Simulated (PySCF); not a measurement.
# CH9NSi2: NMR shifts and electronic excitations

Aim: predict the NMR shifts and electronic excitations of CH9NSi2 (`CN[SiH2][SiH3]`).

The runs use PySCF 2.14.0, with density-fitted response routines of our own; the level of theory stands in each step. All values are computed, except where a source is named. Atoms are numbered from 0 throughout.

### 1 The starting structure

13 atoms, charge 0, multiplicity 1; geometry from: GFN2-xTB, normal-mode sample at 1000 K. It lies 3.31 eV above the xTB minimum.

Bonds of the start (Å): C0–N1 1.37, N1–Si2 1.74, Si2–Si3 2.26, C0–H4 1.34, C0–H5 1.34, C0–H6 1.36, N1–H7 1.02, Si2–H8 1.66, Si2–H9 1.59, Si3–H10 1.56, Si3–H11 1.56, Si3–H12 1.53.

### 2 NMR shieldings: PBE0/pcSseg-1

Job settings and geometry (Å):

```
{"job": {"kind": "nmr", "xc": "PBE0", "basis": "pcSseg-1"}, "charge": 0, "multiplicity": 1}
C     -2.345350     0.027324     0.167087
N     -1.060143    -0.425755     0.262305
Si     0.383987     0.537712     0.320037
Si     2.491865    -0.225364     0.047122
H     -2.942621    -0.751987     1.083846
H     -2.431571     1.333499     0.449839
H     -3.088743    -0.076133    -0.963918
H     -1.185185    -1.369314     0.623644
H      0.618979     1.703961    -0.834024
H      0.539764     1.622570     1.467722
H      3.185995     1.176249     0.028148
H      2.896151    -0.788904     1.444353
H      2.732225    -1.059749    -1.214332
```

With the program's defaults for keys left out, this is: GIAO PBE0/pcSseg-1 NMR shielding, non-relativistic, gas phase.

The run is started by

```sh
> OMP_NUM_THREADS=1 python probes_run.py task.json out
```

This one command runs all jobs of the session in turn.

The log of the run:

```text
coarse grid: 10976 points
cycle   1  E = -676.6953059315  dE = -1.851e-01  |g| = 3.168e-01  |ddm| = 3.002e+00
cycle   2  E = -676.6829290640  dE =  1.238e-02  |g| = 4.051e-01  |ddm| = 5.528e-01
cycle   3  E = -676.7161779736  dE = -3.325e-02  |g| = 5.544e-02  |ddm| = 3.563e-01
cycle   4  E = -676.7169403976  dE = -7.624e-04  |g| = 1.584e-02  |ddm| = 7.926e-02
cycle   5  E = -676.7170072049  dE = -6.681e-05  |g| = 6.431e-03  |ddm| = 1.976e-02
cycle   6  E = -676.7170176996  dE = -1.049e-05  |g| = 9.604e-04  |ddm| = 5.431e-03
cycle   7  E = -676.7170179977  dE = -2.981e-07  |g| = 1.885e-04  |ddm| = 1.495e-03
final grid: 94400 points
cycle   8  E = -676.7390198710  dE = -1.120e-05  |g| = 4.956e-03  |ddm| = 1.399e-02
cycle   9  E = -676.7390113621  dE =  8.509e-06  |g| = 7.724e-03  |ddm| = 1.061e-02
cycle  10  E = -676.7390253732  dE = -1.401e-05  |g| = 2.912e-04  |ddm| = 6.581e-03
cycle  11  E = -676.7390253875  dE = -1.423e-08  |g| = 4.999e-05  |ddm| = 3.674e-04
cycle  12  E = -676.7390253881  dE = -6.897e-10  |g| = 1.733e-05  |ddm| = 8.714e-05
converged SCF energy = -676.7390253881

GIAO shielding tensors (ppm)
atom      isotropic    diamagn.    paramagn.     s11        s22        s33       span
  0 C       96.841     239.637    -142.796     69.216     88.146    133.160     63.943
  1 N      224.436     323.020     -98.584    177.231    217.827    278.249    101.018
  2 Si     410.527     880.020    -469.492    344.141    373.409    514.032    169.891
  3 Si     439.893     879.692    -439.799    403.835    434.754    481.089     77.254
  4 H       23.170      22.192       0.978     17.565     21.819     30.127     12.562
  5 H       23.730      22.743       0.987     19.940     22.831     28.420      8.480
  6 H       23.102      21.888       1.214     19.901     21.396     28.008      8.107
  7 H       28.517      33.677      -5.159     17.192     30.938     37.423     20.231
  8 H       24.541      28.317      -3.776     21.179     24.283     28.162      6.984
  9 H       25.356      28.480      -3.124     22.193     24.150     29.725      7.532
 10 H       26.974      27.977      -1.003     24.133     25.258     31.531      7.398
 11 H       26.329      27.663      -1.335     23.215     24.588     31.183      7.968
 12 H       26.637      27.994      -1.357     23.881     24.629     31.402      7.521
```

It took 11 s on 1 thread of Arm Neoverse V2, shared host; peak memory 0.59 GiB.

The references, computed at this level on geometries of the same kind, shield at (ppm): ¹H TMS 31.72, ¹³C TMS 186.9, ²⁹Si TMS 349.2, ¹⁵N NH3 267.7. Their shielding less the atom's gives the shift. The references are single molecules in the gas phase, so shifts against H2O, NH3 or PH3 are not on the usual liquid scales. Each atom is listed at this fixed geometry, with no averaging over motion; a spectrum would average atoms that exchange fast.

```tsv
atoms	environment	σ (ppm)	δ (ppm)
C0	methyl carbon bonded to N	96.8	90.1
H6	hydrogen on a methyl carbon bonded to N	23.10	8.62
H4	hydrogen on a methyl carbon bonded to N	23.17	8.55
H5	hydrogen on a methyl carbon bonded to N	23.73	7.99
H8	hydrogen on a silicon bonded to N, Si	24.54	7.18
H9	hydrogen on a silicon bonded to N, Si	25.36	6.36
H11	hydrogen on a silicon bonded to Si	26.33	5.39
H12	hydrogen on a silicon bonded to Si	26.64	5.08
H10	hydrogen on a silicon bonded to Si	26.97	4.74
H7	hydrogen on a nitrogen bonded to C, Si	28.52	3.20
N1	nitrogen bonded to C, Si, H	224.4	43.3
Si2	silicon bonded to N, Si, 2 H	410.5	-61.4
Si3	silicon bonded to Si, 3 H	439.9	-90.7
```

Charges from the same density, by scheme (e):

```tsv
atoms	Mulliken	IAO	Hirshfeld	ESP fit
C0	-0.23	-0.15	-0.02	-0.37
N1	-0.60	-0.62	-0.24	-0.44
Si2	0.38	0.52	0.25	0.36
Si3	0.16	0.25	0.21	0.06
```

Mayer bond orders: C0–N1 1.00, N1–Si2 0.96, Si2–Si3 0.92.

Orbitals, density, ELF and potential are computed afterwards from the orbital file.

Frontier orbitals at PBE0/pcSseg-1, with the share of their density that lies nearest to each atom:

```tsv
orbital	energy (eV)	lies on
HOMO	-6.83	N1 44 %, H6 17 %, H9 8 %
LUMO	-0.15	H7 16 %, Si2 11 %, Si3 9 %
```

ELF in a plane through or near 7 of the atoms.

Values, 10 rows by 14 columns:
```
0.00 0.00 0.00 0.00 0.00 0.00 0.00 0.00 0.00 0.00 0.00 0.00 0.00 0.00
0.00 0.00 0.00 0.00 0.00 0.00 0.00 0.00 0.00 0.00 0.00 0.00 0.00 0.00
0.00 0.00 0.12 0.43 0.01 0.02 0.08 0.09 0.01 0.42 0.77 0.02 0.00 0.00
0.00 0.05 0.99 1.00 0.34 0.11 0.49 0.47 0.02 0.99 1.00 0.37 0.00 0.00
0.00 0.09 0.96 1.00 0.66 0.53 0.77 0.11 0.18 0.79 0.89 0.09 0.00 0.00
0.00 0.02 0.30 0.18 0.67 0.97 0.14 0.54 0.32 0.73 0.60 0.33 0.01 0.00
0.00 0.01 0.23 0.54 0.13 0.68 0.27 0.27 0.90 0.23 0.85 0.71 0.02 0.00
0.00 0.00 0.06 0.27 0.26 0.12 0.01 0.09 0.96 0.37 0.11 0.18 0.00 0.00
0.00 0.00 0.00 0.01 0.01 0.00 0.00 0.00 0.04 0.00 0.00 0.00 0.00 0.00
0.00 0.00 0.00 0.00 0.00 0.00 0.00 0.00 0.00 0.00 0.00 0.00 0.00 0.00
```
The map spans 11.7 Å across and 8.4 Å up, centred on the molecule. Atoms in the plane (x, y in Å): C0 (2.3, 0.0), N1 (1.1, -0.5), Si2 (-0.4, 0.4), Si3 (-2.5, -0.4), H5 (2.4, 1.3), H7 (1.2, -1.5), H10 (-3.2, 1.0).

On the surface of density 0.002 e/bohr³ the electrostatic potential runs from -0.52 V near N1 to 1.96 V near H7.

### 3 Excited states and response: wB97X-D/def2-SVPD

Same as in step 2 but for these lines:

```diff
@@ -1,2 +1,2 @@
-{"job": {"kind": "nmr", "xc": "PBE0", "basis": "pcSseg-1"}, "charge": 0, "multiplicity": 1}
+{"job": {"kind": "uv", "xc": "wB97X-D", "basis": "def2-SVPD", "nstates": 5, "ntriplets": 2}, "charge": 0, "multiplicity": 1}
 C     -2.345350     0.027324     0.167087
```

Level: TDDFT wB97X-D/def2-SVPD, vertical, gas phase, core orbitals frozen in the response.

The log of the run:

```text
coarse grid: 10976 points
cycle   1  E = -676.7422720836  dE = -2.711e-01  |g| = 3.045e-01  |ddm| = 3.646e+00
cycle   2  E = -676.7557546936  dE = -1.348e-02  |g| = 2.499e-01  |ddm| = 7.970e-01
cycle   3  E = -676.7684641041  dE = -1.271e-02  |g| = 4.199e-02  |ddm| = 2.452e-01
cycle   4  E = -676.7689546737  dE = -4.906e-04  |g| = 1.451e-02  |ddm| = 8.829e-02
cycle   5  E = -676.7690227068  dE = -6.803e-05  |g| = 4.310e-03  |ddm| = 3.758e-02
cycle   6  E = -676.7690283493  dE = -5.643e-06  |g| = 8.965e-04  |ddm| = 9.603e-03
final grid: 94400 points
cycle   7  E = -676.8583494468  dE = -6.239e-05  |g| = 5.103e-03  |ddm| = 7.456e-02
cycle   8  E = -676.8583523747  dE = -2.928e-06  |g| = 4.193e-03  |ddm| = 1.575e-02
cycle   9  E = -676.8583562752  dE = -3.900e-06  |g| = 6.099e-04  |ddm| = 4.365e-03
cycle  10  E = -676.8583564136  dE = -1.384e-07  |g| = 2.438e-04  |ddm| = 1.826e-03
cycle  11  E = -676.8583564369  dE = -2.333e-08  |g| = 8.647e-05  |ddm| = 7.158e-04
cycle  12  E = -676.8583564402  dE = -3.277e-09  |g| = 2.314e-05  |ddm| = 1.982e-04
cycle  13  E = -676.8583564406  dE = -3.924e-10  |g| = 5.066e-06  |ddm| = 8.269e-05
converged SCF energy = -676.8583564406

Static polarisability (au): isotropic 92.880, principal 81.254 84.947 112.438

Singlet excitations
state   eV       nm        f      main configurations
  1   5.4841    226.1   0.00592   H->L 0.77, H->L+1 0.13
  2   6.1854    200.4   0.01403   H->L+1 0.56, H->L 0.14, H->L+2 0.12
  3   6.5063    190.6   0.02736   H->L+3 0.30, H->L+1 0.14, H->L+7 0.13
  4   6.6908    185.3   0.02196   H-1->L 0.74, H-1->L+3 0.10
  5   6.7531    183.6   0.11849   H->L+2 0.52, H->L+3 0.27

Triplet excitations (Tamm-Dancoff, eV): 5.1522 5.7973
```

Run time: 17 s. Hardware: 1 thread of Arm Neoverse V2, shared host; peak memory 0.79 GiB.

Frontier orbitals and where they lie:

```tsv
orbital	eV	atoms
HOMO−3	-11.31	Si3 16 %, C0 16 %, H10 14 %
HOMO−2	-10.62	Si2 27 %, H9 17 %, Si3 14 %
HOMO−1	-9.72	Si2 33 %, Si3 29 %, H8 17 %
HOMO	-8.68	N1 42 %, C0 16 %, H6 11 %
LUMO	1.40	Si2 24 %, Si3 20 %, C0 13 %
LUMO+1	1.65	Si3 25 %, Si2 17 %, C0 8 %
LUMO+2	1.91	Si3 32 %, Si2 16 %, H12 8 %
```

With each of the 5 states as a Gaussian band of 0.4 eV half-width at 1/e, the absorption peaks at 185 nm (ε 6,600) L/(mol cm). Beyond the last state computed it falls off for lack of states. The curve at chosen wavelengths:

| nm | ε (L/mol/cm) |
| --- | --- |
| 176 | 3301 |
| 179 | 4885 |
| 182 | 6109 |
| 185 | 6586 |
| 188 | 6247 |
| 192 | 4944 |
| 195 | 3775 |
| 198 | 2725 |
| 201 | 1900 |
| 204 | 1303 |
| 207 | 894 |
| 210 | 627 |
| 213 | 462 |
| 217 | 347 |
| 220 | 308 |
| 223 | 287 |
| 226 | 270 |
| 229 | 249 |
| 232 | 221 |
| 235 | 189 |
| 238 | 154 |
| 242 | 109 |
| 245 | 80 |
| 248 | 57 |
| 251 | 39 |
| 254 | 26 |

Leading natural transition orbitals of singlet state 5: the hole lies on N1 45 %, H6 13 %, H8 10 %; the particle on H9 20 %, Si2 16 %, H12 13 %.

Leading natural transition orbitals of singlet state 1: the hole lies on N1 49 %, H6 16 %, H4 6 %; the particle on H7 23 %, H4 16 %, H5 10 %.

Ground-state properties from the same run:

```tsv
property	computed
dipole moment (D)	1.83
polarisability (Å³)	13.76
HOMO–LUMO gap (eV)	10.08
−ε(HOMO) (eV)	8.68
```

### 4 Summary of results

| quantity | value |
| --- | --- |
| ¹³C shifts against TMS (PBE0/pcSseg-1) | 90.1 ppm |
| ¹H shifts against TMS (PBE0/pcSseg-1) | 8.62, 8.55, 7.99, 7.18, 6.36, 5.39, 5.08, 4.74, 3.20 ppm |
| ¹⁵N shifts against NH3 (PBE0/pcSseg-1) | 43.3 ppm |
| ²⁹Si shifts against TMS (PBE0/pcSseg-1) | -61.4, -90.7 ppm |
| surface potential | -0.52 V near N1 to 1.96 V near H7 |
| lowest singlet (wB97X-D/def2-SVPD) | 5.48 eV (226 nm), f = 0.006 |
| brightest of those computed | state 5, 6.75 eV, f = 0.118 |
| lowest triplet | 5.15 eV |

In words: Shifts at one fixed geometry are not the observed spectrum, which averages over the motion. At PBE0/pcSseg-1: The widest tensor belongs to Si2: span 170 ppm, with a paramagnetic part of -469 ppm. The lowest singlet, at 5.48 eV, is HOMO→LUMO 0.77, HOMO→LUMO+1 0.13 and is weak; the strongest absorption computed is state 5 at 6.75 eV. The lowest triplet lies 0.33 eV below the lowest singlet (triplets in Tamm-Dancoff, singlets in full TDDFT).
